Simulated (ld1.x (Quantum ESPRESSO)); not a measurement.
# Platinum: generating and testing an ultrasoft potential, part 2 of 2

Aim: build the potential from the settings below, then test how well it stands in for the atom: other configurations, scattering, ghost states and the plane-wave cutoff that it needs.

ld1.x (Quantum ESPRESSO) 7.5; PBE, scalar-relativistic. Earlier steps stand in the parts before.

### 3 Configuration tests

Input file Pt.test.in:

```
 &input
   title='Pt', zed=78., rel=1, dft='PBE', iswitch=2,
   config='[Xe] 4f14 5d9 6s0.75 6p0'
 /
 &test
   file_pseudo='Pt.UPF', nconf=8,
   configts(1)='5s2 5p6 5d9 6s0.75 6p0',
   configts(2)='5s2 5p6 5d9 6s1 6p0',
   configts(3)='5s2 5p6 5d9 6s0 6p0',
   configts(4)='5s2 5p6 5d8 6s0 6p0',
   configts(5)='5s2 5p6 5d9 6s0 6p1',
   configts(6)='5s2 5p6 5d9 6s0.5 6p0',
   configts(7)='5s2 5p6 5d8 6s2 6p0',
   configts(8)='5s2 5p6 5d8 6s1 6p0'
 /
```

On the command line:

```
ld1.x < Pt.test.in > Pt.test.out
```

Pt.test.out, the pseudopotential blocks, each with the warnings that came before it:

```text
     ---------------------- Testing the pseudopotential ----------------------

     Pt
     scalar relativistic calculation

     atomic number is 78.00   valence charge is 18.00
     dft =PBE   lsd =0 sic =0 latt =0  beta=0.20 tr2=1.0E-14
     mesh =1277 r(mesh) =  98.81913 xmin = -7.00 dx = 0.01250

     n l     nl             e AE (Ry)        e PS (Ry)    De AE-PS (Ry)
     1 0     5S   1( 2.00)       -7.62598       -7.62591       -0.00007
     2 1     5P   1( 6.00)       -4.26075       -4.26073       -0.00003
     3 2     5D   1( 9.00)       -0.59346       -0.59345       -0.00001
     2 0     6S   1( 0.75)       -0.54248       -0.54246       -0.00002
     3 1     6P   1( 0.00)       -0.15907       -0.15910        0.00003

     eps = 2.9E-16  iter =  6

     Etot =  -36826.921095 Ry,  -18413.460548 Ha, -501055.787083 eV
     Etotps =  -253.159018 Ry,    -126.579509 Ha,   -3444.403914 eV

     Ekin =      71.471101 Ry,      35.735550 Ha,     972.413866 eV
     Encl =    -484.107232 Ry,    -242.053616 Ha,   -6586.614439 eV
     Ehrt =     201.216538 Ry,     100.608269 Ha,    2737.690470 eV
     Ecxc =     -38.048448 Ry,     -19.024224 Ha,    -517.675513 eV
     (Ecc =     -10.773828 Ry,      -5.386914 Ha,    -146.585403 eV)
     Epseu=      -3.690977 Ry,      -1.845488 Ha,     -50.218298 eV

     ---------------------- End of pseudopotential test ----------------------

     ---------------------- Testing the pseudopotential ----------------------

     Pt
     scalar relativistic calculation

     atomic number is 78.00   valence charge is 18.00
     dft =PBE   lsd =0 sic =0 latt =0  beta=0.20 tr2=1.0E-14
     mesh =1277 r(mesh) =  98.81913 xmin = -7.00 dx = 0.01250

     n l     nl             e AE (Ry)        e PS (Ry)    De AE-PS (Ry)
     1 0     5S   1( 2.00)       -7.48353       -7.47985       -0.00368
     2 1     5P   1( 6.00)       -4.11726       -4.11728        0.00001
     3 2     5D   1( 9.00)       -0.45135       -0.45176        0.00041
     2 0     6S   1( 1.00)       -0.41593       -0.41495       -0.00097
     3 1     6P   1( 0.00)       -0.06177       -0.06402        0.00225

     eps = 3.2E-15  iter =  9

     Etot =  -36827.040744 Ry,  -18413.520372 Ha, -501057.414987 eV
     Etotps =  -253.278575 Ry,    -126.639288 Ha,   -3446.030569 eV
     dEtot_ae =      -0.119649 Ry
     dEtot_ps =      -0.119557 Ry,   Delta E=      -0.000092 Ry

     Ekin =      71.705193 Ry,      35.852596 Ha,     975.598848 eV
     Encl =    -486.696569 Ry,    -243.348284 Ha,   -6621.844161 eV
     Ehrt =     203.780386 Ry,     101.890193 Ha,    2772.573390 eV
     Ecxc =     -38.141355 Ry,     -19.070678 Ha,    -518.939575 eV
     (Ecc =     -10.773828 Ry,      -5.386914 Ha,    -146.585403 eV)
     Epseu=      -3.926229 Ry,      -1.963115 Ha,     -53.419071 eV

     ---------------------- End of pseudopotential test ----------------------

     ---------------------- Testing the pseudopotential ----------------------

     Pt
     scalar relativistic calculation

     atomic number is 78.00   valence charge is 18.00
     dft =PBE   lsd =0 sic =0 latt =0  beta=0.20 tr2=1.0E-14
     mesh =1277 r(mesh) =  98.81913 xmin = -7.00 dx = 0.01250

     n l     nl             e AE (Ry)        e PS (Ry)    De AE-PS (Ry)
     1 0     5S   1( 2.00)       -8.08868       -8.10683        0.01814  !
     2 1     5P   1( 6.00)       -4.72626       -4.72850        0.00223
     3 2     5D   1( 9.00)       -1.05131       -1.05154        0.00023
     2 0     6S   1( 0.00)       -0.94666       -0.95351        0.00685  !
     3 1     6P   1( 0.00)       -0.48931       -0.47678       -0.01253  !

     eps = 1.2E-15  iter = 10

     Etot =  -36826.365005 Ry,  -18413.182502 Ha, -501048.221088 eV
     Etotps =  -252.600687 Ry,    -126.300344 Ha,   -3436.807437 eV
     dEtot_ae =       0.556090 Ry
     dEtot_ps =       0.558331 Ry,   Delta E=      -0.002240 Ry

     Ekin =      70.338826 Ry,      35.169413 Ha,     957.008486 eV
     Encl =    -475.608672 Ry,    -237.804336 Ha,   -6470.985638 eV
     Ehrt =     193.099634 Ry,      96.549817 Ha,    2627.254363 eV
     Ecxc =     -37.740659 Ry,     -18.870330 Ha,    -513.487830 eV
     (Ecc =     -10.773828 Ry,      -5.386914 Ha,    -146.585403 eV)
     Epseu=      -2.689816 Ry,      -1.344908 Ha,     -36.596817 eV

     ---------------------- End of pseudopotential test ----------------------

     ---------------------- Testing the pseudopotential ----------------------

     Pt
     scalar relativistic calculation

     atomic number is 78.00   valence charge is 18.00
     dft =PBE   lsd =0 sic =0 latt =0  beta=0.20 tr2=1.0E-14
     mesh =1277 r(mesh) =  98.81913 xmin = -7.00 dx = 0.01250

     n l     nl             e AE (Ry)        e PS (Ry)    De AE-PS (Ry)
     1 0     5S   1( 2.00)       -9.02316       -9.04910        0.02594  !
     2 1     5P   1( 6.00)       -5.64791       -5.65427        0.00636  !
     3 2     5D   1( 8.00)       -1.90197       -1.90430        0.00233
     2 0     6S   1( 0.00)       -1.62679       -1.63770        0.01091  !
     3 1     6P   1( 0.00)       -1.05468       -1.03872       -0.01596  !

     eps = 2.9E-15  iter = 14

     Etot =  -36824.897554 Ry,  -18412.448777 Ha, -501028.255408 eV
     Etotps =  -251.131957 Ry,    -125.565978 Ha,   -3416.824336 eV
     dEtot_ae =       2.023541 Ry
     dEtot_ps =       2.027062 Ry,   Delta E=      -0.003521 Ry

     Ekin =      68.718239 Ry,      34.359119 Ha,     934.959271 eV
     Encl =    -458.571545 Ry,    -229.285772 Ha,   -6239.183711 eV
     Ehrt =     178.158165 Ry,      89.079083 Ha,    2423.965326 eV
     Ecxc =     -36.878352 Ry,     -18.439176 Ha,    -501.755539 eV
     (Ecc =     -10.773828 Ry,      -5.386914 Ha,    -146.585403 eV)
     Epseu=      -2.558465 Ry,      -1.279232 Ha,     -34.809684 eV

     ---------------------- End of pseudopotential test ----------------------

     Warning: n=1, l=0 expected 0 nodes, found 1
     ---------------------- Testing the pseudopotential ----------------------

     Pt
     scalar relativistic calculation

     atomic number is 78.00   valence charge is 18.00
     dft =PBE   lsd =0 sic =0 latt =0  beta=0.20 tr2=1.0E-14
     mesh =1277 r(mesh) =  98.81913 xmin = -7.00 dx = 0.01250

     n l     nl             e AE (Ry)        e PS (Ry)    De AE-PS (Ry)
     1 0     5S   1( 2.00)       -7.63424       -7.68523        0.05099  !
     2 1     5P   1( 6.00)       -4.26994       -4.28808        0.01814  !
     3 2     5D   1( 9.00)       -0.59640       -0.61015        0.01375  !
     2 0     6S   1( 0.00)       -0.52392       -0.54799        0.02407  !
     3 1     6P   1( 1.00)       -0.13489       -0.12889       -0.00600  !

     eps = 1.6E-15  iter = 21

     Etot =  -36826.669673 Ry,  -18413.334837 Ha, -501052.366316 eV
     Etotps =  -252.894245 Ry,    -126.447123 Ha,   -3440.801496 eV
     dEtot_ae =       0.251422 Ry
     dEtot_ps =       0.264773 Ry,   Delta E=      -0.013351 Ry

     Ekin =      71.395788 Ry,      35.697894 Ha,     971.389188 eV
     Encl =    -483.312104 Ry,    -241.656052 Ha,   -6575.796168 eV
     Ehrt =     200.800975 Ry,     100.400487 Ha,    2732.036439 eV
     Ecxc =     -37.935067 Ry,     -18.967534 Ha,    -516.132887 eV
     (Ecc =     -10.773828 Ry,      -5.386914 Ha,    -146.585403 eV)
     Epseu=      -3.843837 Ry,      -1.921919 Ha,     -52.298067 eV

     ---------------------- End of pseudopotential test ----------------------

     ---------------------- Testing the pseudopotential ----------------------

     Pt
     scalar relativistic calculation

     atomic number is 78.00   valence charge is 18.00
     dft =PBE   lsd =0 sic =0 latt =0  beta=0.20 tr2=1.0E-14
     mesh =1277 r(mesh) =  98.81913 xmin = -7.00 dx = 0.01250

     n l     nl             e AE (Ry)        e PS (Ry)    De AE-PS (Ry)
     1 0     5S   1( 2.00)       -7.77463       -7.77920        0.00457
     2 1     5P   1( 6.00)       -4.41039       -4.41064        0.00025
     3 2     5D   1( 9.00)       -0.74113       -0.74090       -0.00023
     2 0     6S   1( 0.50)       -0.67339       -0.67487        0.00148
     3 1     6P   1( 0.00)       -0.26378       -0.26051       -0.00328

     eps = 4.4E-15  iter =  9

     Etot =  -36826.769265 Ry,  -18413.384633 Ha, -501053.721335 eV
     Etotps =  -253.006973 Ry,    -126.503486 Ha,   -3442.335228 eV
     dEtot_ae =       0.151830 Ry
     dEtot_ps =       0.152046 Ry,   Delta E=      -0.000216 Ry

     Ekin =      71.172817 Ry,      35.586408 Ha,     968.355503 eV
     Encl =    -481.393463 Ry,    -240.696731 Ha,   -6549.691727 eV
     Ehrt =     198.576048 Ry,      99.288024 Ha,    2701.764764 eV
     Ecxc =     -37.950495 Ry,     -18.975247 Ha,    -516.342785 eV
     (Ecc =     -10.773828 Ry,      -5.386914 Ha,    -146.585403 eV)
     Epseu=      -3.411879 Ry,      -1.705940 Ha,     -46.420984 eV

     ---------------------- End of pseudopotential test ----------------------

     ---------------------- Testing the pseudopotential ----------------------

     Pt
     scalar relativistic calculation

     atomic number is 78.00   valence charge is 18.00
     dft =PBE   lsd =0 sic =0 latt =0  beta=0.20 tr2=1.0E-14
     mesh =1277 r(mesh) =  98.81913 xmin = -7.00 dx = 0.01250

     n l     nl             e AE (Ry)        e PS (Ry)    De AE-PS (Ry)
     1 0     5S   1( 2.00)       -7.68517       -7.66771       -0.01746  !
     2 1     5P   1( 6.00)       -4.30656       -4.31060        0.00403
     3 2     5D   1( 8.00)       -0.59130       -0.59646        0.00516  !
     2 0     6S   1( 2.00)       -0.47787       -0.47280       -0.00507  !
     3 1     6P   1( 0.00)       -0.08528       -0.10894        0.02366  !

     eps = 1.5E-15  iter = 14

     Etot =  -36826.966904 Ry,  -18413.483452 Ha, -501056.410344 eV
     Etotps =  -253.199322 Ry,    -126.599661 Ha,   -3444.952277 eV
     dEtot_ae =      -0.045809 Ry
     dEtot_ps =      -0.040304 Ry,   Delta E=      -0.005505 Ry

     Ekin =      72.040302 Ry,      36.020151 Ha,     980.158244 eV
     Encl =    -483.058995 Ry,    -241.529498 Ha,   -6572.352452 eV
     Ehrt =     200.811344 Ry,     100.405672 Ha,    2732.177527 eV
     Ecxc =     -37.840482 Ry,     -18.920241 Ha,    -514.845989 eV
     (Ecc =     -10.773828 Ry,      -5.386914 Ha,    -146.585403 eV)
     Epseu=      -5.151491 Ry,      -2.575746 Ha,     -70.089607 eV

     ---------------------- End of pseudopotential test ----------------------

     ---------------------- Testing the pseudopotential ----------------------

     Pt
     scalar relativistic calculation

     atomic number is 78.00   valence charge is 18.00
     dft =PBE   lsd =0 sic =0 latt =0  beta=0.20 tr2=1.0E-14
     mesh =1277 r(mesh) =  98.81913 xmin = -7.00 dx = 0.01250

     n l     nl             e AE (Ry)        e PS (Ry)    De AE-PS (Ry)
     1 0     5S   1( 2.00)       -8.31551       -8.30954       -0.00597  !
     2 1     5P   1( 6.00)       -4.93925       -4.94098        0.00173
     3 2     5D   1( 8.00)       -1.21272       -1.21422        0.00150
     2 0     6S   1( 1.00)       -1.02650       -1.02327       -0.00322
     3 1     6P   1( 0.00)       -0.53658       -0.54897        0.01239  !

     eps = 4.8E-15  iter = 10

     Etot =  -36826.219990 Ry,  -18413.109995 Ha, -501046.248058 eV
     Etotps =  -252.456888 Ry,    -126.228444 Ha,   -3434.850948 eV
     dEtot_ae =       0.701105 Ry
     dEtot_ps =       0.702130 Ry,   Delta E=      -0.001025 Ry

     Ekin =      70.968452 Ry,      35.484226 Ha,     965.574983 eV
     Encl =    -471.645642 Ry,    -235.822821 Ha,   -6417.065868 eV
     Ehrt =     189.860083 Ry,      94.930041 Ha,    2583.178019 eV
     Ecxc =     -37.390688 Ry,     -18.695344 Ha,    -508.726222 eV
     (Ecc =     -10.773828 Ry,      -5.386914 Ha,    -146.585403 eV)
     Epseu=      -4.249093 Ry,      -2.124547 Ha,     -57.811860 eV

     ---------------------- End of pseudopotential test ----------------------
```

Excitation and ionisation energies from 5s2 5p6 5d9 6s0.75 6p0, with the error of the potential. A star marks tests that logged a warning.

```csv
valence configuration,charge,ΔE all-electron (eV),error AE − PS (meV)
5s2 5p6 5d9 6s1 6p0,0,-1.628,-1.3
5s2 5p6 5d9 6s0 6p0,+1,7.566,-30
5s2 5p6 5d8 6s0 6p0,+2,27.532,-48
5s2 5p6 5d9 6s0 6p1 *,0,3.421,-182
5s2 5p6 5d9 6s0.5 6p0,+0.5,2.066,-2.9
5s2 5p6 5d8 6s2 6p0,0,-0.623,-75
5s2 5p6 5d8 6s1 6p0,+1,9.539,-14
```

### 4 Logarithmic derivatives

Taken from the files of the generation run. The phase is arctan(r·u′/u) with u = r·R, unwrapped, with energies in Ry. A pole is an energy at which the radial function vanishes at the test radius. The pseudo phase is shifted by a multiple of π to meet the all-electron one at the reference energy. Levels narrower than the energy grid can be missing from the poles. Left out: p, where the overlap operator is not positive , so their phases aren't trusted. The last column is the largest difference on the grid between −1 and +1 Ry.

| channel | radius (bohr) | reference (Ry) | poles AE | poles PS | window around the reference with phases within 0.05 rad (Ry) | largest difference near zero (rad) |
| --- | --- | --- | --- | --- | --- | --- |
| s | 2.20 | -0.54 | -7.57, 3.81 | -7.57, 3.83 | the whole range | 0.000 |
| d | 2.20 | -0.59 | 0.30 | 0.30 | the whole range | 0.000 |

Phases (rad) along the scan:

```csv
E (Ry),s AE,s PS,d AE,d PS
-10.00,1.409,1.409,1.424,1.424
-9.52,1.402,1.402,1.421,1.421
-9.04,1.394,1.394,1.416,1.416
-8.56,1.382,1.382,1.412,1.412
-8.08,1.352,1.352,1.407,1.407
-7.60,-1.516,-1.515,1.401,1.401
-7.12,-1.729,-1.729,1.395,1.395
-6.64,-1.752,-1.752,1.388,1.388
-6.16,-1.767,-1.767,1.380,1.380
-5.68,-1.781,-1.781,1.371,1.371
-5.20,-1.796,-1.796,1.361,1.361
-4.72,-1.812,-1.812,1.349,1.349
-4.24,-1.832,-1.832,1.333,1.333
-3.76,-1.856,-1.856,1.314,1.314
-3.28,-1.887,-1.887,1.289,1.289
-2.80,-1.927,-1.927,1.254,1.254
-2.32,-1.984,-1.984,1.199,1.199
-1.84,-2.069,-2.069,1.099,1.099
-1.36,-2.210,-2.210,0.849,0.849
-0.88,-2.474,-2.474,-0.162,-0.163
-0.40,-2.996,-2.996,-1.238,-1.238
0.08,-3.692,-3.692,-1.510,-1.510
0.56,-4.137,-4.137,-1.624,-1.624
1.04,-4.361,-4.360,-1.696,-1.696
1.52,-4.485,-4.484,-1.756,-1.756
2.00,-4.563,-4.562,-1.816,-1.816
2.48,-4.617,-4.617,-1.888,-1.888
2.96,-4.658,-4.657,-1.986,-1.986
3.44,-4.691,-4.690,-2.144,-2.143
3.92,-4.718,-4.717,-2.440,-2.437
4.40,-4.743,-4.742,-3.021,-3.010
4.88,-4.766,-4.764,-3.719,-3.705
```

### 5 Cutoff and ghost test in a Bessel basis

This step uses the generator's waves and projectors in a separate script. Basis: spherical Bessel functions vanishing at 20 bohr, q² up to the cutoff; potential fixed at the reference.

No cutoffs are read. The overlap operator is not positive in p (lowest eigenvalue -1.663), so the test is not defined there. The ghost test is not conclusive.

### 6 Outcome

This closing draws on all 2 parts.

| quantity | value |
| --- | --- |
| cutoffs | not determined |
| bound ghosts | not determined |
| largest test error (AE − PS) | -182 meV, for 5s2 5p6 5d9 6s0 6p1 (this test logged a warning) |
| largest phase difference near zero energy, channels read | 0.000 rad |
| lowest eigenvalue of the overlap (Bessel basis) | -1.663 (p) |
| density cutoff estimated by the generator | 356 Ry |

What this shows: The overlap operator is not positive definite in p, so a plane-wave run would break down once the basis is large enough. By total energies transferability is poor: the largest error is 182 meV on 3.4 eV, for 5s2 5p6 5d9 6s0 6p1. No cutoffs are read. Ghosts could not be judged. Near zero energy the phases of the channels with partial waves that could be evaluated agree within 0.001 rad. 

Timing: the calculation behind this took 3.3 s of wall time on one thread of Intel Xeon Platinum 8488C. The machine was shared with other jobs.
